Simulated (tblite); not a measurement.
# GFN2-xTB run of CH5BFNO (SMILES COB(N)F)

Aim: the solvation energy at fixed shape (GBSA, ether) of CH5BFNO at GFN2-xTB, from 2 runs. The job is set up through a Python script.

Program for the calculation: tblite 0.8.0.

1 further run of the same task is left out (set aside as unsound or not needed).

## Step 1: The molecule

The species is CH5BFNO (10 atoms), meant as a singlet with charge 0. SMILES: `COB(N)F`. The coordinates come from a PBE0-D4/def2-TZVP relaxation. This is one conformer, not always the lowest.

Bond lengths: C1–O2 1.405 Å, O2–B3 1.359 Å, B3–N4 1.405 Å, B3–F5 1.338 Å, C1–H6 1.096 Å, C1–H7 1.096 Å, C1–H8 1.090 Å, N4–H9 1.003 Å, N4–H10 1.004 Å. Some angles: C1–O2–B3 120.8°, O2–B3–N4 125.0°, O2–B3–F5 116.2°, N4–B3–F5 118.8°, O2–C1–H6 111.5°, O2–C1–H7 111.5°, O2–C1–H8 108.0°, B3–N4–H9 124.2°, B3–N4–H10 121.4°, H6–C1–H7 109.0°.

## Step 2: A calculation of the kind “dissociation” at GFN2-xTB

Input file molecule.sdf:

```

     RDKit          3D

 10  9  0  0  0  0  0  0  0  0999 V2000
   -1.3335    0.2630   -0.4778 C   0  0  0  0  0  0  0  0  0  0  0  0
   -0.0918    0.1113   -1.1185 O   0  0  0  0  0  0  0  0  0  0  0  0
    1.0351   -0.1418   -0.4021 B   0  0  0  0  0  0  0  0  0  0  0  0
    1.0891   -0.2753    0.9951 N   0  0  0  0  0  0  0  0  0  0  0  0
    2.1664   -0.2694   -1.1052 F   0  0  0  0  0  0  0  0  0  0  0  0
   -1.3248    1.1074    0.2208 H   0  0  0  0  0  0  0  0  0  0  0  0
   -1.6193   -0.6453    0.0649 H   0  0  0  0  0  0  0  0  0  0  0  0
   -2.0854    0.4573   -1.2426 H   0  0  0  0  0  0  0  0  0  0  0  0
    0.2932   -0.1949    1.5994 H   0  0  0  0  0  0  0  0  0  0  0  0
    1.9539   -0.4632    1.4688 H   0  0  0  0  0  0  0  0  0  0  0  0
  2  1  1  0
  3  2  1  0
  4  3  1  0
  5  3  1  0
  6  1  1  0
  7  1  1  0
  8  1  1  0
  9  4  1  0
 10  4  1  0
M  END
$$$$
```

Input file script.py:

```python
import json
import numpy as np
from tblite.interface import Calculator
from rdkit import Chem

mol = Chem.MolFromMolFile("molecule.sdf", removeHs=False, sanitize=False)
symbols = [a.GetSymbol() for a in mol.GetAtoms()]
numbers = np.array([a.GetAtomicNum() for a in mol.GetAtoms()])
positions = mol.GetConformer().GetPositions() / 0.5291772

def run(atoms, charge, uhf):
    xtb = Calculator("GFN2-xTB", numbers[atoms], positions[atoms], charge=charge, uhf=uhf)
    xtb.set("verbosity", 0)
    xtb.add("spin-polarization", 1.0)
    return xtb.singlepoint()

res = run(list(range(len(numbers))), 0, 0)
a, b = [0, 1, 2, 3, 4, 5, 6, 8, 9], [7]  # atoms on either side of the bond
channels = [[0, 1, 0, 1], [1, 0, -1, 0]]  # charge and unpaired electrons of a, then of b
print(f"whole molecule: E = {res.get('energy'):.8f} Eh")
print("fragment a:", " ".join(symbols[i] for i in a), "  fragment b:", " ".join(symbols[i] for i in b))
de = []
for qa, na, qb, nb in channels:
    ea, eb = run(a, qa, na).get("energy"), run(b, qb, nb).get("energy")
    de.append(float(ea + eb - res.get("energy")))
    print(f"a({qa:+d}, {na}) + b({qb:+d}, {nb}): E(a) = {ea:.6f}, E(b) = {eb:.6f} Eh, snapping energy {de[-1] * 2625.4996:.3f} kJ/mol")
out = {k: np.asarray(res.get(k)).tolist() for k in ("energy", "gradient", "charges", "dipole", "orbital-energies", "orbital-occupations")}
out.update(symbols=symbols, positions=(positions * 0.529177210903).tolist(), snap=de)
json.dump(out, open("results.json", "w"))
```

Command:

```
$ python script.py
```

Standard output:

```text
whole molecule: E = -17.75367551 Eh
fragment a: C O B N F H H H H   fragment b: H
a(+0, 1) + b(+0, 1): E(a) = -17.158904, E(b) = -0.429295 Eh, snapping energy 434.458 kJ/mol
a(+1, 0) + b(-1, 0): E(a) = -16.639480, E(b) = -0.610747 Eh, snapping energy 1321.805 kJ/mol
```

It took 0.39 s on 1 thread of Intel Xeon at 2.50GHz (Skylake/Cascade Lake), shared host.

## Step 3: A calculation of the kind “dissociation” at GFN2-xTB (GBSA ether)

Input file geom.xyz:

```xyz
10
start geometry
C     -1.333500     0.263000    -0.477800
O     -0.091800     0.111300    -1.118500
B      1.035100    -0.141800    -0.402100
N      1.089100    -0.275300     0.995100
F      2.166400    -0.269400    -1.105200
H     -1.324800     1.107400     0.220800
H     -1.619300    -0.645300     0.064900
H     -2.085400     0.457300    -1.242600
H      0.293200    -0.194900     1.599400
H      1.953900    -0.463200     1.468800
```

Input file calc.py:

```python
"""GFN2-xTB bond snapping energies"""
import json
import numpy as np
from tblite.interface import Calculator
from tblite.interface import symbols_to_numbers

symbols = list(map(str, np.loadtxt("geom.xyz", skiprows=2, usecols=0, dtype=str, ndmin=1)))
numbers = np.array(symbols_to_numbers(symbols))
positions = np.loadtxt("geom.xyz", skiprows=2, usecols=(1, 2, 3), ndmin=2) / 0.52917721

def run(atoms, charge, uhf):
    calc = Calculator("GFN2-xTB", numbers[atoms], positions[atoms], charge=charge, uhf=uhf)
    calc.set("verbosity", 0)
    calc.add("spin-polarization", 1.0)
    calc.add("gbsa-solvation", "ether")
    return calc.singlepoint()

sp = run(list(range(len(numbers))), 0, 0)
a, b = [0, 1, 2, 3, 4, 5, 6, 7, 8], [9]  # atoms on either side of the bond
channels = [[0, 1, 0, 1], [1, 0, -1, 0]]  # charge and unpaired electrons of a, then of b
print(f"whole molecule: E = {sp.get('energy'):.8f} Eh")
print("fragment a:", " ".join(symbols[i] for i in a), "  fragment b:", " ".join(symbols[i] for i in b))
de = []
for qa, na, qb, nb in channels:
    ea, eb = run(a, qa, na).get("energy"), run(b, qb, nb).get("energy")
    de.append(float(ea + eb - sp.get("energy")))
    print(f"a({qa:+d}, {na}) + b({qb:+d}, {nb}): E(a) = {ea:.6f}, E(b) = {eb:.6f} Eh, snapping energy {de[-1] * 27.211386:.3f} eV")
out = {k: np.asarray(sp.get(k)).tolist() for k in ("energy", "gradient", "charges", "dipole", "orbital-energies", "orbital-occupations")}
out.update(symbols=symbols, positions=(positions * 0.529177210903).tolist(), snap=de)
json.dump(out, open("results.json", "w"))
```

Command:

```
$ python calc.py
```

Standard output:

```text
whole molecule: E = -17.76241517 Eh
fragment a: C O B N F H H H H   fragment b: H
a(+0, 1) + b(+0, 1): E(a) = -17.152672, E(b) = -0.427567 Eh, snapping energy 4.957 eV
a(+1, 0) + b(-1, 0): E(a) = -16.660713, E(b) = -0.813288 Eh, snapping energy 7.848 eV
```

Run time: 0.33 s. Hardware: 1 thread of Intel Xeon at 2.50GHz (Skylake/Cascade Lake), shared host.

## Step 4: Summary of results

Level: GFN2-xTB.

```
                                        quantity         value
                         gas phase: total energy  -17.75368 Eh
                        gas phase: dipole moment        4.08 D
                          gas phase: HOMO energy     -11.19 eV
                          gas phase: LUMO energy      -3.76 eV
                        gas phase: HOMO–LUMO gap       7.44 eV
             gas phase: largest force on an atom    0.311 eV/Å
                       GBSA, ether: total energy  -17.76242 Eh
                      GBSA, ether: dipole moment        4.43 D
                        GBSA, ether: HOMO energy     -11.19 eV
                        GBSA, ether: LUMO energy      -3.85 eV
                      GBSA, ether: HOMO–LUMO gap       7.34 eV
           GBSA, ether: largest force on an atom    0.731 eV/Å
energy change from gas to solvent at fixed shape     -0.238 eV
```

**Reading.** The solvent model (GBSA, ether) lowers the energy by 0.24 eV (−5.5 kcal/mol) at the same shape. The largest force (GBSA, ether) is 0.73 eV/Å: the shape isn't a stationary point for this species at this level. The largest force (gas phase) is 0.31 eV/Å: the shape isn't a stationary point for this species at this level.
